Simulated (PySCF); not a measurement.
# methylacetylacetone (C₆H₁₀O₂): a tour of settings, part 2 of 2

PySCF 2.14.0. Atoms count from 0.

## 5. Indirect couplings: B97-2/6-31G*

Job settings and geometry (Å):

```
{"job": {"kind": "j", "xc": "B97-2", "basis": "6-31G*"}, "charge": 0, "multiplicity": 1}
C     -2.012801    -0.754027     0.116411
C     -0.674087    -0.959696    -0.523071
O     -0.280902    -2.025033    -0.927635
C      0.237288     0.266735    -0.568288
C     -0.485555     1.593463    -0.769464
C      0.939790     0.213880     0.791514
C      2.219082    -0.567290     0.785019
O      0.458215     0.720054     1.771475
H     -2.501154    -1.712855     0.269824
H     -1.880771    -0.243253     1.068240
H     -2.638555    -0.132397    -0.520067
H      0.973274     0.098169    -1.358198
H     -1.130233     1.554648    -1.644236
H      0.247081     2.384241    -0.917643
H     -1.077472     1.845188     0.105946
H      2.042633    -1.533573     0.314503
H      2.966608    -0.038021     0.196229
H      2.588802    -0.703917     1.797787
```

With the program's defaults for keys left out, this is: B97-2/6-31G* indirect spin-spin coupling, non-relativistic, gas phase.

The log of the run:

```text
coarse grid: 14888 points
cycle   1  E = -384.7795047534  dE =  1.106e+00  |g| = 1.112e+00  |ddm| = 3.908e+00
cycle   2  E = -383.9537915943  dE =  8.257e-01  |g| = 2.318e+00  |ddm| = 3.133e+00
cycle   3  E = -385.0215824365  dE = -1.068e+00  |g| = 2.288e-01  |ddm| = 2.403e+00
cycle   4  E = -385.0340789821  dE = -1.250e-02  |g| = 7.011e-02  |ddm| = 2.826e-01
cycle   5  E = -385.0352209792  dE = -1.142e-03  |g| = 1.266e-02  |ddm| = 6.630e-02
cycle   6  E = -385.0352542362  dE = -3.326e-05  |g| = 4.400e-03  |ddm| = 1.315e-02
cycle   7  E = -385.0352581148  dE = -3.879e-06  |g| = 1.511e-03  |ddm| = 5.448e-03
final grid: 143384 points
cycle   8  E = -384.9664145957  dE = -5.600e-05  |g| = 8.598e-03  |ddm| = 3.427e-02
cycle   9  E = -384.9663699477  dE =  4.465e-05  |g| = 1.734e-02  |ddm| = 2.068e-02
cycle  10  E = -384.9664297121  dE = -5.976e-05  |g| = 1.371e-03  |ddm| = 1.410e-02
cycle  11  E = -384.9664301351  dE = -4.229e-07  |g| = 1.441e-04  |ddm| = 1.149e-03
cycle  12  E = -384.9664301396  dE = -4.546e-09  |g| = 6.793e-05  |ddm| = 2.353e-04
cycle  13  E = -384.9664301403  dE = -7.243e-10  |g| = 4.254e-05  |ddm| = 1.006e-04
cycle  14  E = -384.9664301407  dE = -3.614e-10  |g| = 6.303e-06  |ddm| = 3.786e-05
converged SCF energy = -384.9664301407

Indirect spin-spin couplings (Hz)
  i      j    bonds     total        FC       PSO       DSO        SD
  0 C    1 C    1     51.011    52.510    -1.781     0.282         -
  0 C    2 O    2     -0.952    -2.563     1.576     0.035         -
  0 C    3 C    2      9.464     9.529    -0.099     0.034         -
  0 C    4 C    3      0.350     0.321    -0.006     0.036         -
  0 C    5 C    3      0.103     0.042     0.035     0.026         -
  0 C    6 C    4      0.416     0.414     0.045    -0.043         -
  0 C    7 O    4     -0.663    -0.645    -0.008    -0.011         -
  0 C    8 H    1    139.966   138.386     0.796     0.784         -
  0 C    9 H    1    135.828   134.150     0.816     0.862         -
  0 C   10 H    1    133.842   132.044     0.973     0.826         -
  0 C   11 H    3      0.914     1.031     0.278    -0.394         -
  0 C   12 H    4      0.259     0.201    -0.052     0.110         -
  0 C   13 H    4     -0.164    -0.073     0.214    -0.305         -
  0 C   14 H    4      0.587     0.436    -0.143     0.294         -
  1 C    2 O    1     11.157    -5.313    16.579    -0.108         -
  1 C    3 C    1     40.887    42.312    -1.774     0.349         -
  1 C    4 C    2     -0.475    -0.404    -0.131     0.060         -
  1 C    5 C    2     -5.600    -5.872     0.117     0.154         -
  1 C    6 C    3      0.223     0.142     0.058     0.022         -
  1 C    7 O    3     -1.368    -0.861    -0.497    -0.010         -
  1 C    8 H    2     -4.763    -4.373    -0.418     0.028         -
  1 C    9 H    2     -4.198    -4.025    -0.341     0.168         -
  1 C   10 H    2     -4.678    -4.617    -0.181     0.119         -
  1 C   11 H    2     -5.860    -5.612    -0.438     0.189         -
  1 C   12 H    3      2.408     2.334    -0.175     0.248         -
  1 C   13 H    3      8.216     8.348     0.153    -0.285         -
  1 C   14 H    3      0.729     0.889    -0.299     0.139         -
  2 O    3 C    2     -0.780    -2.592     1.803     0.008         -
  2 O    4 C    3     -0.729    -0.823     0.051     0.043         -
  2 O    5 C    3     -1.516    -1.007    -0.501    -0.008         -
  2 O    6 C    4     -0.569    -0.542    -0.018    -0.008         -
  2 O    8 H    3     -0.849    -1.502     0.645     0.007         -
  2 O    9 H    3     -2.670    -3.321     0.402     0.249         -
  2 O   10 H    3     -2.910    -3.361     0.227     0.223         -
  2 O   11 H    3     -1.175    -1.749     0.625    -0.051         -
  2 O   12 H    4      0.157     0.027     0.023     0.107         -
  2 O   14 H    4      0.589     0.127     0.265     0.196         -
  2 O   15 H    5     -0.495    -0.243    -0.016    -0.236         -
  3 C    4 C    1     45.631    45.669    -0.288     0.250         -
  3 C    5 C    1     38.232    39.617    -1.735     0.349         -
  3 C    6 C    2      9.862    10.028    -0.204     0.038         -
  3 C    7 O    2     -0.176    -1.884     1.698     0.010         -
  3 C    8 H    3      2.547     2.679     0.226    -0.359         -
  3 C    9 H    3     -0.329    -0.354    -0.172     0.197         -
  3 C   10 H    3     -0.369    -0.343    -0.073     0.047         -
  3 C   11 H    1    150.646   148.940     0.400     1.307         -
  3 C   12 H    2     -1.408    -1.433     0.016     0.008         -
  3 C   13 H    2     -1.972    -2.011     0.014     0.025         -
  3 C   14 H    2     -3.524    -3.637     0.070     0.044         -
  3 C   15 H    3      0.008    -0.010    -0.196     0.214         -
  3 C   16 H    3      0.054     0.057    -0.105     0.102         -
  3 C   17 H    3      3.862     4.011     0.205    -0.354         -
  4 C    5 C    2     -1.909    -1.834    -0.129     0.055         -
  4 C    6 C    3      0.666     0.670     0.051    -0.055         -
  4 C    7 O    3     -1.327    -1.600     0.280    -0.008         -
  4 C    8 H    4      1.762     1.847     0.219    -0.304         -
  4 C    9 H    4      0.234     0.169    -0.099     0.164         -
  4 C   10 H    4      1.327     1.198    -0.144     0.272         -
  4 C   11 H    2     -0.449    -0.474     0.099    -0.073         -
  4 C   12 H    1    135.236   133.561     0.884     0.791         -
  4 C   13 H    1    134.968   133.341     0.848     0.778         -
  4 C   14 H    1    139.120   137.609     0.659     0.851         -
  4 C   15 H    4      0.282     0.362     0.171    -0.251         -
  4 C   16 H    4     -0.339    -0.313     0.076    -0.103         -
  4 C   17 H    4      0.726     0.829     0.203    -0.306         -
  5 C    6 C    1     51.620    53.082    -1.738     0.277         -
  5 C    7 O    1     10.976    -5.211    16.299    -0.112         -
  5 C    9 H    4     -0.204    -0.268    -0.226     0.289         -
  5 C   10 H    4     -0.426    -0.358     0.100    -0.167         -
  5 C   11 H    2     -3.567    -3.222    -0.571     0.226         -
  5 C   12 H    3      7.095     7.228     0.185    -0.318         -
  5 C   13 H    3      1.025     0.952    -0.063     0.136         -
  5 C   14 H    3      2.628     2.833    -0.364     0.160         -
  5 C   15 H    2     -4.123    -3.968    -0.308     0.153         -
  5 C   16 H    2     -4.012    -3.920    -0.200     0.109         -
  5 C   17 H    2     -4.963    -4.575    -0.403     0.015         -
  6 C    7 O    2     -1.010    -2.597     1.551     0.036         -
  6 C   11 H    3      1.371     1.232    -0.108     0.246         -
  6 C   12 H    4      0.545     0.614     0.233    -0.302         -
  6 C   14 H    4     -0.199    -0.123     0.198    -0.273         -
  6 C   15 H    1    136.737   135.102     0.819     0.817         -
  6 C   16 H    1    134.525   132.762     0.982     0.781         -
  6 C   17 H    1    138.745   137.194     0.792     0.759         -
  7 O    9 H    5     -0.448    -0.178    -0.011    -0.259         -
  7 O   11 H    3     -0.628    -1.597     0.682     0.286         -
  7 O   15 H    3     -2.680    -3.302     0.374     0.249         -
  7 O   16 H    3     -2.754    -3.215     0.233     0.228         -
  7 O   17 H    3     -0.695    -1.333     0.627     0.010         -
  8 H    9 H    2    -12.632   -11.550     1.234    -2.316         -
  8 H   10 H    2    -14.644   -13.582     1.303    -2.365         -
  8 H   12 H    5     -0.423    -0.021     0.572    -0.974         -
  8 H   13 H    5     -0.269     0.321     0.964    -1.554         -
  8 H   16 H    6     -0.314     0.097     0.683    -1.095         -
  8 H   17 H    6     -0.271     0.013     0.410    -0.694         -
  9 H   10 H    2    -18.386   -17.510     1.173    -2.050         -
  9 H   11 H    4     -0.262     0.386     1.005    -1.654         -
  9 H   12 H    5     -0.291    -0.062     0.131    -0.360         -
  9 H   13 H    5     -0.475    -0.099     0.566    -0.943         -
  9 H   14 H    5      0.863    -0.002    -1.528     2.393         -
  9 H   15 H    6     -0.164    -0.003     0.163    -0.324         -
  9 H   16 H    6     -0.370     0.000     0.620    -0.990         -
 10 H   11 H    4     -0.743    -0.267     0.662    -1.138         -
 10 H   12 H    5      0.816     0.134    -1.231     1.913         -
 10 H   13 H    5      0.560     0.953     0.618    -1.010         -
 10 H   14 H    5      0.793     0.325    -1.017     1.485         -
 10 H   15 H    6     -0.386    -0.018     0.620    -0.989         -
 10 H   16 H    6     -0.457    -0.074     0.671    -1.055         -
 10 H   17 H    6     -0.377     0.039     0.690    -1.106         -
 11 H   12 H    3      1.099     1.410     0.059    -0.369         -
 11 H   13 H    3      3.636     3.753    -0.298     0.181         -
 11 H   14 H    3     10.728    11.735     1.468    -2.475         -
 11 H   16 H    4      1.059     0.553    -1.083     1.589         -
 11 H   17 H    4      1.052     1.620     0.868    -1.436         -
 12 H   13 H    2    -13.869   -12.797     1.257    -2.330         -
 12 H   14 H    2    -13.103   -12.077     1.181    -2.207         -
 12 H   15 H    5     -0.384    -0.028     0.644    -1.000         -
 12 H   16 H    5     -0.392    -0.068     0.538    -0.863         -
 13 H   14 H    2    -14.953   -13.973     1.106    -2.085         -
 13 H   15 H    5     -0.374    -0.020     0.560    -0.914         -
 13 H   16 H    5      0.219     0.141    -0.221     0.298         -
 13 H   17 H    5     -0.245     0.111     0.547    -0.903         -
 14 H   15 H    5     -0.447     0.002     0.716    -1.165         -
 14 H   16 H    5     -0.342     0.034     0.551    -0.926         -
 14 H   17 H    5     -0.446    -0.043     0.663    -1.066         -
 15 H   16 H    2    -18.508   -17.587     1.259    -2.180         -
 15 H   17 H    2    -12.554   -11.437     1.293    -2.410         -
 16 H   17 H    2    -14.037   -12.932     1.363    -2.468         -
```

Wall time 16 s (1 thread of Intel Xeon 6975P-C, shared host); peak memory 0.79 GiB.

This basis has no tight s functions, so the Fermi-contact terms are rough.

Couplings of 1 Hz or more over one to four bonds, nine at most for each number, with means over like pairs (isotopes 13C, 1H, 17O):

```csv
pair,bonds,J (Hz),Fermi contact (Hz),dihedral (°)
C3–H11,1,150.6,148.9,–
C0–H8,1,136.6,134.9,–
C4–H12,1,136.4,134.8,–
C0–C1,1,51.3,52.8,–
C3–C4,1,45.6,45.7,–
C1–C3,1,39.6,41.0,–
C1–O2,1,11.1,-5.3,–
H8–H9,2,-15.1,-14.1,–
H12–H13,2,-14.0,-12.9,–
C0–C3,2,9.7,9.8,–
C1–C5,2,-5.6,-5.9,–
C1–H11,2,-4.7,-4.4,–
C1–H8,2,-4.5,-4.2,–
C3–H12,2,-2.3,-2.4,–
C1–C4,2,-1.2,-1.1,–
H11–H12,3,5.2,5.6,–
C1–H12,3,3.7,3.8,–
O2–H8,3,-2.1,-2.7,–
O7–H15,3,-2.0,-2.6,–
C1–O7,3,-1.4,-0.9,-87
C0–H11,3,1.1,1.1,–
O2–C4,3,-1.0,-1.2,–
```


Means hide unlike values in this fixed geometry: H11–H12 from 1.1 to 10.7 Hz; C1–H12 from 0.7 to 8.2 Hz. They hold only if the pairs exchange fast.

The spin-dipole term was not solved, so all couplings lack that part.

The response was solved for the nuclei of C, H alone, so couplings that need other nuclei can be missing.

Quadrupole couplings from the field gradients of the same density:

```csv
atom,isotope,eQq/h (MHz),η
O2,17O,11.2,0.35
O7,17O,10.9,0.35
```

Joined with the shifts from before (B97-2/pcSseg-1, unscaled), the couplings predict the line list below for 500 MHz.

¹H NMR δ 3.67 (q, J = 5.2 Hz, 1H), 2.23 (s, 6H), 1.41 (d, J = 5.2 Hz, 3H).

## 6. Shielding tensors: KT2/3-21G in methanol

Settings changed since step 5:

```diff
@@ -1,2 +1,2 @@
-{"job": {"kind": "j", "xc": "B97-2", "basis": "6-31G*"}, "charge": 0, "multiplicity": 1}
+{"job": {"kind": "nmr", "xc": "KT2", "basis": "3-21G", "solvent": "methanol", "pop": true}, "charge": 0, "multiplicity": 1}
 C     -2.012801    -0.754027     0.116411
```

With the program's defaults for keys left out, this is: GIAO KT2/3-21G NMR shielding, non-relativistic, IEF-PCM methanol.

The log of the run:

```text
coarse grid: 14888 points
cycle   1  E = -388.9910218795  dE =  8.925e-01  |g| = 1.154e+00  |ddm| = 4.196e+00
cycle   2  E = -387.7381665143  dE =  1.253e+00  |g| = 2.660e+00  |ddm| = 5.125e+00
cycle   3  E = -389.2302751898  dE = -1.492e+00  |g| = 3.343e-01  |ddm| = 4.367e+00
cycle   4  E = -389.2570302425  dE = -2.676e-02  |g| = 9.961e-02  |ddm| = 5.474e-01
cycle   5  E = -389.2592788678  dE = -2.249e-03  |g| = 2.309e-02  |ddm| = 1.231e-01
cycle   6  E = -389.2594084570  dE = -1.296e-04  |g| = 5.802e-03  |ddm| = 3.441e-02
cycle   7  E = -389.2594135297  dE = -5.073e-06  |g| = 3.686e-03  |ddm| = 9.594e-03
cycle   8  E = -389.2594162297  dE = -2.700e-06  |g| = 4.739e-04  |ddm| = 4.526e-03
final grid: 143384 points
cycle   9  E = -389.2279517599  dE = -1.452e-04  |g| = 1.378e-02  |ddm| = 4.552e-02
cycle  10  E = -389.2278374534  dE =  1.143e-04  |g| = 2.811e-02  |ddm| = 4.647e-02
cycle  11  E = -389.2279787795  dE = -1.413e-04  |g| = 5.426e-03  |ddm| = 3.503e-02
cycle  12  E = -389.2279859241  dE = -7.145e-06  |g| = 3.658e-04  |ddm| = 6.525e-03
cycle  13  E = -389.2279859509  dE = -2.689e-08  |g| = 1.508e-04  |ddm| = 5.508e-04
cycle  14  E = -389.2279859555  dE = -4.562e-09  |g| = 5.474e-05  |ddm| = 2.483e-04
cycle  15  E = -389.2279859561  dE = -5.836e-10  |g| = 1.037e-05  |ddm| = 6.888e-05
converged SCF energy = -389.2279859561

GIAO shielding tensors (ppm)
atom      isotropic    diamagn.    paramagn.     s11        s22        s33       span
  0 C      185.067     251.566     -66.499    169.311    176.760    209.130     39.819
  1 C       35.933     240.646    -204.713    -23.469     11.748    119.520    142.990
  2 O     -207.379     400.504    -607.883   -686.754   -261.467    326.084   1012.838
  3 C      144.155     246.455    -102.300    108.507    158.310    165.648     57.141
  4 C      192.207     246.776     -54.568    182.687    187.897    206.038     23.351
  5 C       36.716     240.100    -203.385    -23.786     10.552    123.382    147.168
  6 C      180.407     252.058     -71.650    160.645    168.204    212.372     51.727
  7 O     -179.142     401.990    -581.132   -649.388   -259.911    371.872   1021.260
  8 H       31.593      30.747       0.846     28.322     28.825     37.631      9.308
  9 H       30.271      29.267       1.003     25.791     31.590     33.432      7.641
 10 H       30.327      29.869       0.458     25.915     30.492     34.574      8.659
 11 H       29.275      33.878      -4.603     25.769     30.649     31.406      5.637
 12 H       31.776      30.870       0.907     28.083     29.322     37.924      9.841
 13 H       31.713      30.745       0.968     26.804     29.650     38.686     11.881
 14 H       30.993      30.359       0.634     28.274     29.687     35.016      6.742
 15 H       30.123      29.770       0.352     25.795     31.273     33.299      7.504
 16 H       30.409      30.067       0.342     27.119     29.188     34.920      7.801
 17 H       31.377      30.374       1.002     27.938     28.473     37.719      9.780
```

It took 8.3 s on 1 thread of Intel Xeon 6975P-C, shared host; peak memory 0.57 GiB.

Key values: σ C1 36.3, C3 144.2, C0 182.7, C4 192.2, H11 29.27, H8 30.68 ppm (means over like atoms).

## 7. Side by side: NMR shifts

Isotropic shieldings (ppm) of some atoms, chosen among heavy atoms and hydrogens apart, means over like atoms, with basis size and wall time:

```csv
run,C1,C3,C0,C4,H11,H12,O2,functions,time
B97-2/pcSseg-1,-20.0,117.5,157.9,170.4,28.15,30.41,-315.7,186,18 s
KT2/3-21G in methanol,36.3,144.2,182.7,192.2,29.27,31.49,-193.3,92,8.3 s
```

## 8. What came out

What follows sums up all 2 parts.

| quantity | value |
| --- | --- |
| ¹³C shifts against TMS (B97-2/pcSseg-1, means over atoms taken as alike) | 206.2, 68.7, 28.3, 15.8 ppm |
| ¹H shifts against TMS (B97-2/pcSseg-1, means over atoms taken as alike) | 3.67, 2.23, 1.41 ppm |
| ¹⁷O shifts against H2O (B97-2/pcSseg-1, means over atoms taken as alike) | 648.9 ppm |
| largest coupling of the table (B97-2/6-31G*) | ¹J(C,H) C3–H11, 150.6 Hz |
| range of the shielding of O2 (with its like atoms) | -315.7 to -193.3 ppm |
| property runs in this session | 5, of which 2 failed and 0 gave unsound results |

In words: Single values in the summary come from the first sound run of each kind (B97-2/pcSseg-1; B97-2/6-31G*), which need not be the best level. The most deshielded carbon is C1, C5 (mean) (ketone carbonyl carbon), at 206.2 ppm: the double bond to the heteroatom, with no lone-pair donor beside it, deshields it most. At B97-2/pcSseg-1: The largest span, 1214 ppm, is at O2, O7, where the paramagnetic term is -718 ppm. Of the pairs tabulated at B97-2/6-31G*, C3–H11 couples most strongly (150.6 Hz; Fermi contact 148.9 Hz). Couplings across rotatable bonds belong to this one conformer; where others are populated, the observed values are averages. In ppm, O2 (with its like atoms) moves most: its shielding spreads over 122.5 ppm, from -315.7 (B97-2/pcSseg-1) to -193.3 (KT2/3-21G in methanol). Couplings from bases without tight functions are rough.
